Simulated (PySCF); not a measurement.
# Ways to converge the SCF of TlH, part 2 of 2

PySCF 2.14.0; each run moves one setting of the base script, with the edits that it forces.

### Step 6. Cycle limit 200

Run 4 changes cycle limit: 50 → 200.

input.py

```python
from pyscf import gto, dft
from pyscf.geomopt.geometric_solver import optimize

mol = gto.M(
    atom='Tl 0 0 0; H 0 0 1.75',
    basis='crenbl',
    ecp={'Tl': 'crenbl'},
    charge=0,
    spin=0,
    symmetry=True,
    verbose=3,
)
mf = dft.RKS(mol, xc='wb97')
mf.max_cycle = 200
mf.kernel()
g = mf.nuc_grad_method()
g.grid_response = True
mol_eq = optimize(g.as_scanner(), maxsteps=30)
print('optimised geometry (angstrom)')
print(mol_eq.tostring('raw'))
print('orbital energies (hartree):', mf.mo_energy[..., max(0, mol.nelec[1]-3):mol.nelec[0]+3].round(4))
```

Launch:

```bash
$ python input.py
```

Log:

```text
converged SCF energy = -52.1602266582829
input.py

Current date and time:

#|     Arguments passed to driver run_optimizer():      |#
logIni                    <dir>
maxiter                   30
----------------------------------------------------------
Custom engine selected.
Bonds will be generated from interatomic distances less than 1.20 times sum of covalent radii
6 internal coordinates being used (instead of 6 Cartesians)
Internal coordinate system (atoms numbered from 1):
Distance 1-2
Translation-X 1-2
Translation-Y 1-2
Translation-Z 1-2
Rotation-A 1-2
Rotation-B 1-2
Rotation-C 1-2
> ===== Optimization Info: ====
> Job type: Energy minimization
> Maximum number of optimization cycles: 30
> Initial / maximum trust radius (Angstrom): 0.100 / 0.300
> Convergence Criteria:
> Will converge when all 5 criteria are reached:
>  |Delta-E| < 1.00e-06
>  RMS-Grad  < 3.00e-04
>  Max-Grad  < 4.50e-04
>  RMS-Disp  < 1.20e-03
>  Max-Disp  < 1.80e-03
> === End Optimization Info ===

Geometry optimization cycle 1
Cartesian coordinates (Angstrom)
 Atom        New coordinates             dX        dY        dZ
  Tl   0.000000   0.000000   0.000000    0.000000  0.000000  0.000000
   H   0.000000   0.000000   1.750000    0.000000  0.000000  0.000000

WARN: Mole.unit (angstrom) is changed to Bohr

converged SCF energy = -52.160226658283
--------------- SymAdaptedRKS_Scanner gradients ---------------
         x                y                z
0 Tl     0.0000000000     0.0000000000     0.0505188482
1 H     0.0000000000     0.0000000000    -0.0505188482
----------------------------------------------
cycle 1: E = -52.1602266583  dE = -52.1602  norm(grad) = 0.0714444
Step    0 : Gradient = 5.052e-02/5.052e-02 (rms/max) Energy = -52.1602266583
Hessian Eigenvalues: 5.00000e-02 5.00000e-02 5.00000e-02 ... 5.00000e-02 5.00000e-02 9.34926e-02

Geometry optimization cycle 2
Cartesian coordinates (Angstrom)
 Atom        New coordinates             dX        dY        dZ
  Tl   0.000000   0.000000  -0.100000    0.000000  0.000000 -0.100000
   H   0.000000   0.000000   1.850000    0.000000  0.000000  0.100000
converged SCF energy = -52.1699537403063
--------------- SymAdaptedRKS_Scanner gradients ---------------
         x                y                z
0 Tl     0.0000000000     0.0000000000     0.0059136430
1 H     0.0000000000     0.0000000000    -0.0059136430
----------------------------------------------
cycle 2: E = -52.1699537403  dE = -0.00972708  norm(grad) = 0.00836315
Step    1 : Displace = 1.000e-01/1.000e-01 (rms/max) Trust = 1.000e-01 (=) Grad = 5.914e-03/5.914e-03 (rms/max) E (change) = -52.1699537403 (-9.727e-03) Quality = 0.783
Hessian Eigenvalues: 5.00000e-02 5.00000e-02 5.00000e-02 ... 5.00000e-02 5.00000e-02 1.18020e-01

Geometry optimization cycle 3
Cartesian coordinates (Angstrom)
 Atom        New coordinates             dX        dY        dZ
  Tl   0.000000   0.000000  -0.113258    0.000000  0.000000 -0.013258
   H   0.000000   0.000000   1.863258    0.000000  0.000000  0.013258
converged SCF energy = -52.1701484260501
--------------- SymAdaptedRKS_Scanner gradients ---------------
         x                y                z
0 Tl     0.0000000000     0.0000000000     0.0019095637
1 H     0.0000000000     0.0000000000    -0.0019095637
----------------------------------------------
cycle 3: E = -52.1701484261  dE = -0.000194686  norm(grad) = 0.00270053
Step    2 : Displace = 1.326e-02/1.326e-02 (rms/max) Trust = 1.414e-01 (+) Grad = 1.910e-03/1.910e-03 (rms/max) E (change) = -52.1701484261 (-1.947e-04) Quality = 1.314
Hessian Eigenvalues: 5.00000e-02 5.00000e-02 5.00000e-02 ... 5.00000e-02 5.00000e-02 7.99106e-02

Geometry optimization cycle 4
Cartesian coordinates (Angstrom)
 Atom        New coordinates             dX        dY        dZ
  Tl   0.000000   0.000000  -0.119580    0.000000  0.000000 -0.006323
   H   0.000000   0.000000   1.869580    0.000000  0.000000  0.006323
converged SCF energy = -52.1701727980749
--------------- SymAdaptedRKS_Scanner gradients ---------------
         x                y                z
0 Tl     0.0000000000     0.0000000000     0.0001383218
1 H     0.0000000000     0.0000000000    -0.0001383218
----------------------------------------------
cycle 4: E = -52.1701727981  dE = -2.4372e-05  norm(grad) = 0.000195617
Step    3 : Displace = 6.323e-03/6.323e-03 (rms/max) Trust = 2.000e-01 (+) Grad = 1.383e-04/1.383e-04 (rms/max) E (change) = -52.1701727981 (-2.437e-05) Quality = 1.068
Hessian Eigenvalues: 5.00000e-02 5.00000e-02 5.00000e-02 ... 5.00000e-02 5.00000e-02 7.41221e-02

Geometry optimization cycle 5
Cartesian coordinates (Angstrom)
 Atom        New coordinates             dX        dY        dZ
  Tl   0.000000   0.000000  -0.120074    0.000000  0.000000 -0.000494
   H   0.000000   0.000000   1.870074    0.000000  0.000000  0.000494
converged SCF energy = -52.1701729340614
--------------- SymAdaptedRKS_Scanner gradients ---------------
         x                y                z
0 Tl     0.0000000000     0.0000000000     0.0000037688
1 H     0.0000000000     0.0000000000    -0.0000037688
----------------------------------------------
cycle 5: E = -52.1701729341  dE = -1.35987e-07  norm(grad) = 5.32994e-06
Step    4 : Displace = 4.938e-04/4.938e-04 (rms/max) Trust = 2.828e-01 (+) Grad = 3.769e-06/3.769e-06 (rms/max) E (change) = -52.1701729341 (-1.360e-07) Quality = 1.054
Hessian Eigenvalues: 5.00000e-02 5.00000e-02 5.00000e-02 ... 5.00000e-02 5.00000e-02 7.41221e-02
Converged! =D

    #| If this code has benefited your research, please support us by citing: |#
    #| Wang, L.-P.; Song, C.C. (2016) "Geometry optimization made simple with |#
    #| translation and rotation coordinates", J. Chem, Phys. 144, 214108.     |#
    #|                                     |#
optimised geometry (angstrom)
Tl          0.00000000        0.00000000       -0.12007418
H           0.00000000        0.00000000        1.87007418
orbital energies (hartree): [-0.8584 -0.4998 -0.28    0.0142  0.0142  0.1294]
```

Wall time 4.1 s (1 thread, shared host).

Outcome: at the starting geometry E(SCF) = -52.160227 Eh (no change), optimised bond 1.990 Å in 5 steps; the optimisation lowers the energy by 0.271 eV.

Along the way:

```csv
step,energy from step 1 (hartree)
1,0.000000
2,-0.009727
3,-0.009922
4,-0.009946
5,-0.009946
```

The bond:

```csv
bond,before (Å),after (Å),change (Å)
Tl1–H2,1.750,1.990,+0.240
```

### Step 7. Second-order solver on

Run 5 changes second-order solver: off → on.

input.py

```python
from pyscf import gto, dft
from pyscf.geomopt.geometric_solver import optimize

mol = gto.M(
    atom='Tl 0 0 0; H 0 0 1.75',
    basis='crenbl',
    ecp={'Tl': 'crenbl'},
    charge=0,
    spin=0,
    symmetry=True,
    verbose=3,
)
mf = dft.RKS(mol, xc='wb97')
mf = mf.newton()
mf.kernel()
g = mf.nuc_grad_method()
g.grid_response = True
mol_eq = optimize(g.as_scanner(), maxsteps=30)
print('optimised geometry (angstrom)')
print(mol_eq.tostring('raw'))
print('orbital energies (hartree):', mf.mo_energy[..., max(0, mol.nelec[1]-3):mol.nelec[0]+3].round(4))
```

Launch:

```bash
$ python input.py
```

Log:

```text
converged SCF energy = -52.160226658262
input.py

Current date and time:

#|     Arguments passed to driver run_optimizer():      |#
logIni                    <dir>
maxiter                   30
----------------------------------------------------------
Custom engine selected.
Bonds will be generated from interatomic distances less than 1.20 times sum of covalent radii
6 internal coordinates being used (instead of 6 Cartesians)
Internal coordinate system (atoms numbered from 1):
Distance 1-2
Translation-X 1-2
Translation-Y 1-2
Translation-Z 1-2
Rotation-A 1-2
Rotation-B 1-2
Rotation-C 1-2
> ===== Optimization Info: ====
> Job type: Energy minimization
> Maximum number of optimization cycles: 30
> Initial / maximum trust radius (Angstrom): 0.100 / 0.300
> Convergence Criteria:
> Will converge when all 5 criteria are reached:
>  |Delta-E| < 1.00e-06
>  RMS-Grad  < 3.00e-04
>  Max-Grad  < 4.50e-04
>  RMS-Disp  < 1.20e-03
>  Max-Disp  < 1.80e-03
> === End Optimization Info ===

Geometry optimization cycle 1
Cartesian coordinates (Angstrom)
 Atom        New coordinates             dX        dY        dZ
  Tl   0.000000   0.000000   0.000000    0.000000  0.000000  0.000000
   H   0.000000   0.000000   1.750000    0.000000  0.000000  0.000000

WARN: Mole.unit (angstrom) is changed to Bohr

converged SCF energy = -52.1602266582822
--------------- SecondOrderSymAdaptedRKS_Scanner gradients ---------------
         x                y                z
0 Tl     0.0000000000     0.0000000000     0.0505188323
1 H     0.0000000000     0.0000000000    -0.0505188323
----------------------------------------------
cycle 1: E = -52.1602266583  dE = -52.1602  norm(grad) = 0.0714444
Step    0 : Gradient = 5.052e-02/5.052e-02 (rms/max) Energy = -52.1602266583
Hessian Eigenvalues: 5.00000e-02 5.00000e-02 5.00000e-02 ... 5.00000e-02 5.00000e-02 9.34926e-02

Geometry optimization cycle 2
Cartesian coordinates (Angstrom)
 Atom        New coordinates             dX        dY        dZ
  Tl   0.000000   0.000000  -0.100000    0.000000  0.000000 -0.100000
   H   0.000000   0.000000   1.850000    0.000000  0.000000  0.100000
converged SCF energy = -52.1699537402824
--------------- SecondOrderSymAdaptedRKS_Scanner gradients ---------------
         x                y                z
0 Tl     0.0000000000     0.0000000000     0.0059131711
1 H     0.0000000000     0.0000000000    -0.0059131711
----------------------------------------------
cycle 2: E = -52.1699537403  dE = -0.00972708  norm(grad) = 0.00836249
Step    1 : Displace = 1.000e-01/1.000e-01 (rms/max) Trust = 1.000e-01 (=) Grad = 5.913e-03/5.913e-03 (rms/max) E (change) = -52.1699537403 (-9.727e-03) Quality = 0.783
Hessian Eigenvalues: 5.00000e-02 5.00000e-02 5.00000e-02 ... 5.00000e-02 5.00000e-02 1.18021e-01

Geometry optimization cycle 3
Cartesian coordinates (Angstrom)
 Atom        New coordinates             dX        dY        dZ
  Tl   0.000000   0.000000  -0.113257    0.000000  0.000000 -0.013257
   H   0.000000   0.000000   1.863257    0.000000  0.000000  0.013257
converged SCF energy = -52.1701484174047
--------------- SecondOrderSymAdaptedRKS_Scanner gradients ---------------
         x                y                z
0 Tl     0.0000000000     0.0000000000     0.0019100863
1 H     0.0000000000     0.0000000000    -0.0019100863
----------------------------------------------
cycle 3: E = -52.1701484174  dE = -0.000194677  norm(grad) = 0.00270127
Step    2 : Displace = 1.326e-02/1.326e-02 (rms/max) Trust = 1.414e-01 (+) Grad = 1.910e-03/1.910e-03 (rms/max) E (change) = -52.1701484174 (-1.947e-04) Quality = 1.314
Hessian Eigenvalues: 5.00000e-02 5.00000e-02 5.00000e-02 ... 5.00000e-02 5.00000e-02 7.98979e-02

Geometry optimization cycle 4
Cartesian coordinates (Angstrom)
 Atom        New coordinates             dX        dY        dZ
  Tl   0.000000   0.000000  -0.119582    0.000000  0.000000 -0.006325
   H   0.000000   0.000000   1.869582    0.000000  0.000000  0.006325
converged SCF energy = -52.1701727988888
--------------- SecondOrderSymAdaptedRKS_Scanner gradients ---------------
         x                y                z
0 Tl     0.0000000000     0.0000000000     0.0001380580
1 H     0.0000000000     0.0000000000    -0.0001380580
----------------------------------------------
cycle 4: E = -52.1701727989  dE = -2.43815e-05  norm(grad) = 0.000195244
Step    3 : Displace = 6.325e-03/6.325e-03 (rms/max) Trust = 2.000e-01 (+) Grad = 1.381e-04/1.381e-04 (rms/max) E (change) = -52.1701727989 (-2.438e-05) Quality = 1.068
Hessian Eigenvalues: 5.00000e-02 5.00000e-02 5.00000e-02 ... 5.00000e-02 5.00000e-02 7.41230e-02

Geometry optimization cycle 5
Cartesian coordinates (Angstrom)
 Atom        New coordinates             dX        dY        dZ
  Tl   0.000000   0.000000  -0.120075    0.000000  0.000000 -0.000493
   H   0.000000   0.000000   1.870075    0.000000  0.000000  0.000493
converged SCF energy = -52.1701729340686
--------------- SecondOrderSymAdaptedRKS_Scanner gradients ---------------
         x                y                z
0 Tl     0.0000000000     0.0000000000     0.0000035864
1 H     0.0000000000     0.0000000000    -0.0000035864
----------------------------------------------
cycle 5: E = -52.1701729341  dE = -1.3518e-07  norm(grad) = 5.07189e-06
Step    4 : Displace = 4.928e-04/4.928e-04 (rms/max) Trust = 2.828e-01 (+) Grad = 3.586e-06/3.586e-06 (rms/max) E (change) = -52.1701729341 (-1.352e-07) Quality = 1.051
Hessian Eigenvalues: 5.00000e-02 5.00000e-02 5.00000e-02 ... 5.00000e-02 5.00000e-02 7.41230e-02
Converged! =D

    #| If this code has benefited your research, please support us by citing: |#
    #| Wang, L.-P.; Song, C.C. (2016) "Geometry optimization made simple with |#
    #| translation and rotation coordinates", J. Chem, Phys. 144, 214108.     |#
    #|                                     |#
optimised geometry (angstrom)
Tl          0.00000000        0.00000000       -0.12007477
H           0.00000000        0.00000000        1.87007477
orbital energies (hartree): [-0.8584 -0.4998 -0.28    0.0142  0.0142  0.1294]
```

It took 5.3 s on 1 thread, shared host.

This run: at the starting geometry E(SCF) = -52.160227 Eh (no change), optimised bond 1.990 Å in 5 steps; the optimisation lowers the energy by 0.271 eV.

Step by step:

```csv
step,energy from step 1 (hartree)
1,0.000000
2,-0.009727
3,-0.009922
4,-0.009946
5,-0.009946
```

The bond:

```csv
bond,before (Å),after (Å),change (Å)
Tl1–H2,1.750,1.990,+0.240
```

### Step 8. Damping 0.2

Run 6 changes damping: none → 0.2.

input.py

```python
from pyscf import gto, dft
from pyscf.geomopt.geometric_solver import optimize

mol = gto.M(
    atom='Tl 0 0 0; H 0 0 1.75',
    basis='crenbl',
    ecp={'Tl': 'crenbl'},
    charge=0,
    spin=0,
    symmetry=True,
    verbose=3,
)
mf = dft.RKS(mol, xc='wb97')
mf.damp = 0.2
mf.diis_start_cycle = 8
mf.kernel()
g = mf.nuc_grad_method()
g.grid_response = True
mol_eq = optimize(g.as_scanner(), maxsteps=30)
print('optimised geometry (angstrom)')
print(mol_eq.tostring('raw'))
print('orbital energies (hartree):', mf.mo_energy[..., max(0, mol.nelec[1]-3):mol.nelec[0]+3].round(4))
```

Launch:

```bash
$ python input.py
```

Log:

```text
converged SCF energy = -52.1602266582826
input.py

Current date and time:

#|     Arguments passed to driver run_optimizer():      |#
logIni                    <dir>
maxiter                   30
----------------------------------------------------------
Custom engine selected.
Bonds will be generated from interatomic distances less than 1.20 times sum of covalent radii
6 internal coordinates being used (instead of 6 Cartesians)
Internal coordinate system (atoms numbered from 1):
Distance 1-2
Translation-X 1-2
Translation-Y 1-2
Translation-Z 1-2
Rotation-A 1-2
Rotation-B 1-2
Rotation-C 1-2
> ===== Optimization Info: ====
> Job type: Energy minimization
> Maximum number of optimization cycles: 30
> Initial / maximum trust radius (Angstrom): 0.100 / 0.300
> Convergence Criteria:
> Will converge when all 5 criteria are reached:
>  |Delta-E| < 1.00e-06
>  RMS-Grad  < 3.00e-04
>  Max-Grad  < 4.50e-04
>  RMS-Disp  < 1.20e-03
>  Max-Disp  < 1.80e-03
> === End Optimization Info ===

Geometry optimization cycle 1
Cartesian coordinates (Angstrom)
 Atom        New coordinates             dX        dY        dZ
  Tl   0.000000   0.000000   0.000000    0.000000  0.000000  0.000000
   H   0.000000   0.000000   1.750000    0.000000  0.000000  0.000000

WARN: Mole.unit (angstrom) is changed to Bohr

converged SCF energy = -52.1602266582831
--------------- SymAdaptedRKS_Scanner gradients ---------------
         x                y                z
0 Tl     0.0000000000     0.0000000000     0.0505188477
1 H     0.0000000000     0.0000000000    -0.0505188477
----------------------------------------------
cycle 1: E = -52.1602266583  dE = -52.1602  norm(grad) = 0.0714444
Step    0 : Gradient = 5.052e-02/5.052e-02 (rms/max) Energy = -52.1602266583
Hessian Eigenvalues: 5.00000e-02 5.00000e-02 5.00000e-02 ... 5.00000e-02 5.00000e-02 9.34926e-02

Geometry optimization cycle 2
Cartesian coordinates (Angstrom)
 Atom        New coordinates             dX        dY        dZ
  Tl   0.000000   0.000000  -0.100000    0.000000  0.000000 -0.100000
   H   0.000000   0.000000   1.850000    0.000000  0.000000  0.100000
converged SCF energy = -52.1699537402914
--------------- SymAdaptedRKS_Scanner gradients ---------------
         x                y                z
0 Tl     0.0000000000     0.0000000000     0.0059133188
1 H     0.0000000000     0.0000000000    -0.0059133188
----------------------------------------------
cycle 2: E = -52.1699537403  dE = -0.00972708  norm(grad) = 0.0083627
Step    1 : Displace = 1.000e-01/1.000e-01 (rms/max) Trust = 1.000e-01 (=) Grad = 5.913e-03/5.913e-03 (rms/max) E (change) = -52.1699537403 (-9.727e-03) Quality = 0.783
Hessian Eigenvalues: 5.00000e-02 5.00000e-02 5.00000e-02 ... 5.00000e-02 5.00000e-02 1.18021e-01

Geometry optimization cycle 3
Cartesian coordinates (Angstrom)
 Atom        New coordinates             dX        dY        dZ
  Tl   0.000000   0.000000  -0.113257    0.000000  0.000000 -0.013257
   H   0.000000   0.000000   1.863257    0.000000  0.000000  0.013257
converged SCF energy = -52.1701484200809
--------------- SymAdaptedRKS_Scanner gradients ---------------
         x                y                z
0 Tl     0.0000000000     0.0000000000     0.0019094742
1 H     0.0000000000     0.0000000000    -0.0019094742
----------------------------------------------
cycle 3: E = -52.1701484201  dE = -0.00019468  norm(grad) = 0.0027004
Step    2 : Displace = 1.326e-02/1.326e-02 (rms/max) Trust = 1.414e-01 (+) Grad = 1.909e-03/1.909e-03 (rms/max) E (change) = -52.1701484201 (-1.947e-04) Quality = 1.314
Hessian Eigenvalues: 5.00000e-02 5.00000e-02 5.00000e-02 ... 5.00000e-02 5.00000e-02 7.99109e-02

Geometry optimization cycle 4
Cartesian coordinates (Angstrom)
 Atom        New coordinates             dX        dY        dZ
  Tl   0.000000   0.000000  -0.119579    0.000000  0.000000 -0.006322
   H   0.000000   0.000000   1.869579    0.000000  0.000000  0.006322
converged SCF energy = -52.1701727974556
--------------- SymAdaptedRKS_Scanner gradients ---------------
         x                y                z
0 Tl     0.0000000000     0.0000000000     0.0001383644
1 H     0.0000000000     0.0000000000    -0.0001383644
----------------------------------------------
cycle 4: E = -52.1701727975  dE = -2.43774e-05  norm(grad) = 0.000195677
Step    3 : Displace = 6.322e-03/6.322e-03 (rms/max) Trust = 2.000e-01 (+) Grad = 1.384e-04/1.384e-04 (rms/max) E (change) = -52.1701727975 (-2.438e-05) Quality = 1.069
Hessian Eigenvalues: 5.00000e-02 5.00000e-02 5.00000e-02 ... 5.00000e-02 5.00000e-02 7.41203e-02

Geometry optimization cycle 5
Cartesian coordinates (Angstrom)
 Atom        New coordinates             dX        dY        dZ
  Tl   0.000000   0.000000  -0.120073    0.000000  0.000000 -0.000494
   H   0.000000   0.000000   1.870073    0.000000  0.000000  0.000494
converged SCF energy = -52.1701729340338
--------------- SymAdaptedRKS_Scanner gradients ---------------
         x                y                z
0 Tl     0.0000000000     0.0000000000     0.0000036945
1 H     0.0000000000     0.0000000000    -0.0000036945
----------------------------------------------
cycle 5: E = -52.170172934  dE = -1.36578e-07  norm(grad) = 5.22484e-06
Step    4 : Displace = 4.939e-04/4.939e-04 (rms/max) Trust = 2.828e-01 (+) Grad = 3.695e-06/3.695e-06 (rms/max) E (change) = -52.1701729340 (-1.366e-07) Quality = 1.058
Hessian Eigenvalues: 5.00000e-02 5.00000e-02 5.00000e-02 ... 5.00000e-02 5.00000e-02 7.41203e-02
Converged! =D

    #| If this code has benefited your research, please support us by citing: |#
    #| Wang, L.-P.; Song, C.C. (2016) "Geometry optimization made simple with |#
    #| translation and rotation coordinates", J. Chem, Phys. 144, 214108.     |#
    #|                                     |#
optimised geometry (angstrom)
Tl          0.00000000        0.00000000       -0.12007320
H           0.00000000        0.00000000        1.87007320
orbital energies (hartree): [-0.8584 -0.4998 -0.28    0.0142  0.0142  0.1294]
```

Wall time 4.3 s (1 thread, shared host).

This run: at the starting geometry E(SCF) = -52.160227 Eh (no change), optimised bond 1.990 Å in 5 steps; the optimisation lowers the energy by 0.271 eV.

The script also starts DIIS later, which adds to the count of cycles.

The steps of the relaxation:

```csv
step,energy from step 1 (hartree)
1,0.000000
2,-0.009727
3,-0.009922
4,-0.009946
5,-0.009946
```

The bond:

```csv
bond,before (Å),after (Å),change (Å)
Tl1–H2,1.750,1.990,+0.240
```

### Step 9. All runs together

What follows sums up all 2 parts.

```csv
run,E(SCF) (hartree),from base (eV),after the SCF
base,-52.160227,0,"bond 1.990 Å, -0.271 eV"
damping 0.5,-52.160227,0.0000,"bond 1.990 Å, -0.271 eV"
DIIS space 12,-52.160227,0.0000,"bond 1.990 Å, -0.271 eV"
point-group symmetry off,-52.160227,0.0000,"bond 1.990 Å, -0.271 eV"
cycle limit 200,-52.160227,0.0000,"bond 1.990 Å, -0.271 eV"
second-order solver on,-52.160227,0.0000,"bond 1.990 Å, -0.271 eV"
damping 0.2,-52.160227,0.0000,"bond 1.990 Å, -0.271 eV"
```

SCF columns refer to the geometry typed in the script.

Wall time on 1 thread, shared host, start-up included: base 4.2 s; damping 0.5 4.7 s; DIIS space 12 4.1 s; point-group symmetry off 4 s; cycle limit 200 4.1 s; second-order solver on 5.3 s; damping 0.2 4.3 s.

What this shows: The SCF energy stays the same, to the digits that matter, with damping 0.5 or DIIS space 12 or point-group symmetry off or cycle limit 200 or second-order solver on or damping 0.2.
